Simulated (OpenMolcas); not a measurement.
# C3H9ISn (iodotrimethylstannane): a chain of runs

We compute the energy (singlet C3H9ISn, HF/ANO-RCC-MB), then the vertical excitations (singlet C3H9ISn, CASSCF(10,10)/ANO-RCC-VDZ), then the vertical excitations (singlet C3H9ISn, CASPT2(10,10)/ANO-RCC-VDZ), then the energy (doublet C3H9ISn+, CASPT2(9,10)/ANO-RCC-VDZ) of C3H9ISn. 

The calculation is run with OpenMolcas 26.06.

## Step 1: The molecule

The species is C3H9ISn (14 atoms), meant as a singlet with charge 0. As SMILES, `[CH3][Sn]([CH3])([CH3])[I]`. Geometry: a GFN2-xTB relaxation, a rough one for these elements and not checked as a minimum.

Bond lengths: C1–Sn2 2.200 Å, Sn2–C3 2.200 Å, Sn2–C4 2.200 Å, Sn2–I5 2.695 Å, C1–H6 1.083 Å, C1–H7 1.084 Å, C1–H8 1.085 Å, C3–H9 1.084 Å, C3–H10 1.083 Å, C3–H11 1.084 Å, C4–H12 1.083 Å, C4–H13 1.084 Å, C4–H14 1.084 Å. Some angles: C1–Sn2–C3 113.5°, C1–Sn2–C4 113.5°, C1–Sn2–I5 105.0°, C3–Sn2–C4 113.8°, C3–Sn2–I5 104.9°, C4–Sn2–I5 104.9°, Sn2–C1–H6 110.0°, Sn2–C1–H7 109.9°, Sn2–C1–H8 109.7°, Sn2–C3–H9 109.9°.

## Step 2: The energy at HF/ANO-RCC-MB (DKH2) (run 1)

Input file step1.input:

```
>>> EXPORT MOLCAS_PRINT=2

&GATEWAY
  Coord
  14
  bohr
  C     -3.23182852     2.36066477     0.49435235
  Sn     0.34136013     0.42626552    -0.38442699
  C      2.76438586    -0.16824232     2.94007370
  C     -0.14577347    -2.96809834    -2.73600218
  I      2.91881428     3.69566179    -3.31849136
  H     -4.41069636     1.15694703     1.65747878
  H     -2.85154003     4.10401271     1.50097167
  H     -4.22680711     2.79930800    -1.24291067
  H      3.10368619     1.61841814     3.88350057
  H      1.85833777    -1.45694105     4.24712167
  H      4.56002252    -0.96056669     2.35108386
  H     -1.13523407    -4.41154674    -1.67529890
  H      1.68527666    -3.68861311    -3.30492312
  H     -1.23002273    -2.50725083    -4.41254830
  Basis=ANO-RCC-MB
  Group=NoSym

&SEWARD

&SCF
  PrOrbitals=1 1
```

Command:

```
$ export MOLCAS_MEM=1860
$ pymolcas step1.input > step1.log
```

The program printed:

```text
--- Start Module: gateway ---
[...]
--- Stop Module: gateway /rc=_RC_ALL_IS_WELL_ ---
--- Start Module: seward ---
[...]
      Basis functions           78
--- Stop Module: seward /rc=_RC_ALL_IS_WELL_ ---
[...]
--- Start Module: scf ---
[...]
       Convergence after   8 Iterations
[...]
::    Total SCF energy                             -13402.0456832274
[...]
      Total spin, S                                     0.0000000000
[...]
      Total electronic charge=  130.000000
      Total            charge=   -0.000000
[...]
      Dipole Moment (debye):
      Origin of the operator (angstrom)=    0.7276    0.9200   -0.8264
                   X= -1.9323E+00               Y= -2.4707E+00               Z=  2.2068E+00           Total=  3.8351E+00
      Quadrupole Moment (debye*angstrom):
[...]
--- Stop Module: scf /rc=_RC_ALL_IS_WELL_ ---
[...]
```

It took 23 s on 1 thread of Arm Neoverse V1, shared host; peak memory 0.49 GiB.

## Step 3: The excited states at CASSCF(10,10)/ANO-RCC-VDZ (DKH2, RICD fitting, 3 states averaged) (run 2)

Input file step2.input:

```
&GATEWAY
 Coord
 14
 bohr
 C     -3.23182852     2.36066477     0.49435235
 Sn     0.34136013     0.42626552    -0.38442699
 C      2.76438586    -0.16824232     2.94007370
 C     -0.14577347    -2.96809834    -2.73600218
 I      2.91881428     3.69566179    -3.31849136
 H     -4.41069636     1.15694703     1.65747878
 H     -2.85154003     4.10401271     1.50097167
 H     -4.22680711     2.79930800    -1.24291067
 H      3.10368619     1.61841814     3.88350057
 H      1.85833777    -1.45694105     4.24712167
 H      4.56002252    -0.96056669     2.35108386
 H     -1.13523407    -4.41154674    -1.67529890
 H      1.68527666    -3.68861311    -3.30492312
 H     -1.23002273    -2.50725083    -4.41254830
 Basis=ANO-RCC-MB
 Group=NoSym

&SEWARD

&RASSCF
 FileOrb=$CurrDir/step1.ScfOrb
 Spin=1
 Nactel=10 0 0
 Inactive=60
 Ras2=10
 CIRoot=3 3 1
 OrbListing=Nothing
>>> COPY $Project.RunFile RUNFIL1
>>> COPY $Project.RasOrb INPORB

&GATEWAY
 Coord
 14
 bohr
 C     -3.23182852     2.36066477     0.49435235
 Sn     0.34136013     0.42626552    -0.38442699
 C      2.76438586    -0.16824232     2.94007370
 C     -0.14577347    -2.96809834    -2.73600218
 I      2.91881428     3.69566179    -3.31849136
 H     -4.41069636     1.15694703     1.65747878
 H     -2.85154003     4.10401271     1.50097167
 H     -4.22680711     2.79930800    -1.24291067
 H      3.10368619     1.61841814     3.88350057
 H      1.85833777    -1.45694105     4.24712167
 H      4.56002252    -0.96056669     2.35108386
 H     -1.13523407    -4.41154674    -1.67529890
 H      1.68527666    -3.68861311    -3.30492312
 H     -1.23002273    -2.50725083    -4.41254830
 Basis=ANO-RCC-VDZ
 Group=NoSym
 RICD

&SEWARD
>>> COPY $Project.RunFile RUNFIL2

&EXPBAS

&RASSCF
 FileOrb=$Project.ExpOrb
 Spin=1
 Nactel=10 0 0
 Inactive=60
 Ras2=10
 CIRoot=3 3 1
 OrbListing=Nothing
 OrbAppear=Compact
```

Command:

```
$ export MOLCAS_MEM=1860
$ pymolcas step2.input > step2.log
```

The program printed:

```text
--- Start Module: gateway ---
[...]
--- Stop Module: gateway /rc=_RC_ALL_IS_WELL_ ---
[...]
      Basis functions           78
[...]
      Number of active orbitals                 10
[...]
      Spin quantum number                      0.0
[...]
      Active orbitals                           10
[...]
      Number of CSFs                         19404
[...]
      Number of root(s) required                 3
[...]
      Convergence after 48 iterations
[...]
      Natural orbitals and occupation numbers for root  1
      sym 1:   1.953823   1.953749   1.976821   1.999048   1.999043   0.003871   0.058390   0.027557   0.027303   0.000395
      Natural orbitals and occupation numbers for root  2
      sym 1:   1.953368   1.953457   1.977685   1.002886   1.999619   0.993960   0.053989   0.033131   0.031439   0.000465
      Natural orbitals and occupation numbers for root  3
      sym 1:   1.953533   1.953345   1.977726   1.999619   1.003383   0.993413   0.053962   0.031746   0.032819   0.000454
      ************************************************************************************************************************
      *                                                    Final results                                                     *
[...]
::    RASSCF root number  1 Total energy: -13402.08651127
::    RASSCF root number  2 Total energy: -13401.89585729
::    RASSCF root number  3 Total energy: -13401.89582855
[...]
      Basis functions          107
[...]
--- Start Module: expbas ---
[...]
--- Stop Module: expbas /rc=_RC_ALL_IS_WELL_ ---
[...]
      Convergence after 21 iterations
[...]
::    RASSCF root number  1 Total energy: -13402.24161836
::    RASSCF root number  2 Total energy: -13402.03832130
::    RASSCF root number  3 Total energy: -13402.03700465
[...]
      Total electronic charge=  130.000000
      Total            charge=   -0.000000
[...]
```

Wall time 98 s (1 thread of Arm Neoverse V1, shared host); peak memory 0.49 GiB.

The roots found:

| excited state | energy (eV) |
| --- | --- |
| 1 | 5.532 |
| 2 | 5.568 |

Run 3 isn't shown in full; the table further down has it.

## Step 4: The doublet cation: a single-point energy at CASPT2(9,10)/ANO-RCC-VDZ (DKH2, RICD fitting, ipea shift 0.25 Eh, pt2 variant SS) (run 4)

Input file step4.inp:

```
&gateway
 coord
 14
 angstrom
 C       -1.710210       1.249210       0.261600
 Sn       0.180640       0.225570      -0.203430
 C        1.462850      -0.089030       1.555820
 C       -0.077140      -1.570650      -1.447830
 I        1.544570       1.955660      -1.756070
 H       -2.334040       0.612230       0.877100
 H       -1.508970       2.171750       0.794280
 H       -2.236730       1.481330      -0.657720
 H        1.642400       0.856430       2.055060
 H        0.983390      -0.770980       2.247480
 H        2.413060      -0.508310       1.244140
 H       -0.600740      -2.334490      -0.886530
 H        0.891810      -1.951930      -1.748890
 H       -0.650900      -1.326780      -2.335020
 basis=ANO-RCC-VDZ
 group=NoSym
 ricd

&seward

&rasscf
 fileorb=$CurrDir/step2.RasOrb
 spin=2
 nactel=9 0 0
 inactive=60
 ras2=10
 orblisting=Nothing
 orbappear=Compact

&caspt2
 imaginary=0.2

&rassi
 nrofjobiphs=1 all
 iphnames
 JOBMIX
 ejob
```

Command:

```
$ export MOLCAS_MEM=1860
$ pymolcas step4.inp > step4.log
```

The program printed:

```text
[...]
      Basis functions          107
[...]
      Number of active orbitals                 10
[...]
      Spin quantum number                      0.5
[...]
      Active orbitals                           10
[...]
      Number of CSFs                         27720
[...]
      Number of root(s) required                 1
[...]
      Convergence after 40 iterations
[...]
      printout of CI-coefficients larger than  0.05 for root  1
      energy=  -13401.944377
      conf/sym  1111111111     Coeff  Weight
             2  222u200000  -0.96417 0.92963
           744  2udu20u0d0   0.05002 0.00250
           763  u2du20ud00  -0.06840 0.00468
           784  202u202000  -0.06847 0.00469
           796  202u200020  -0.05947 0.00354
           819  ud2u20u0d0   0.05432 0.00295
[...]
      Natural orbitals and occupation numbers for root  1
      sym 1:   1.954498   1.950349   1.971785   1.007833   1.985041   0.017124   0.057077   0.026179   0.028379   0.001735
      ************************************************************************************************************************
      *                                                    Final results                                                     *
[...]
::    RASSCF root number  1 Total energy: -13401.94437744
[...]
      Total electronic charge=  129.000000
      Total            charge=    1.000000
[...]
      E2 (Variational):          -0.3027725895
      Total energy:          -13402.2471500306
[...]
      Reference weight:           0.89177
[...]
::    CASPT2 Root  1     Total energy: -13402.24715003
[...]
::    RASSI State    1     Total energy:  -13402.24715003060373
[...]
  SPIN-FREE ENERGIES:
  (Shifted by EMIN (a.u.) =     -13402.2471500306)
 SF State       Relative EMIN(au)   Rel lowest level(eV)    D:o, cm**(-1)
     1             0.0000000000        0.0000000000              0.0000
[...]
```

Run time: 55 s. Hardware: 1 thread of Arm Neoverse V1, shared host; peak memory 0.36 GiB.

## Step 5: Overview of the runs

| run | level | integral approximation | task | partner | energy (Eh) | dipole moment (D) of the reference | wall time |
| --- | --- | --- | --- | --- | --- | --- | --- |
| 1 | HF/ANO-RCC-MB (DKH2) | none | energy | base | -13402.045683 | 3.84 | 23 s |
| 2 | CASSCF(10,10)/ANO-RCC-VDZ (DKH2, RICD fitting, 3 states averaged) | RICD | excited | base | -13402.241618 | 6.12 | 98 s |
| 3 | CASPT2(10,10)/ANO-RCC-VDZ (DKH2, RICD fitting, ipea shift 0.25 Eh, pt2 variant MS, 3 states averaged) | RICD | excited | base | -13402.563671 | 6.12 | 67 s |
| 4 | CASPT2(9,10)/ANO-RCC-VDZ (DKH2, RICD fitting, ipea shift 0.25 Eh, pt2 variant SS) | RICD | energy | cation | -13402.247150 | – | 55 s |

## Step 6: Outcome

| quantity | value |
| --- | --- |
| doublet cation: total energy | -13402.24715 Eh |

What this shows: In run 1 the basis is minimal, so the values are rough. All runs together took 4.1 min, the longest 98 s.
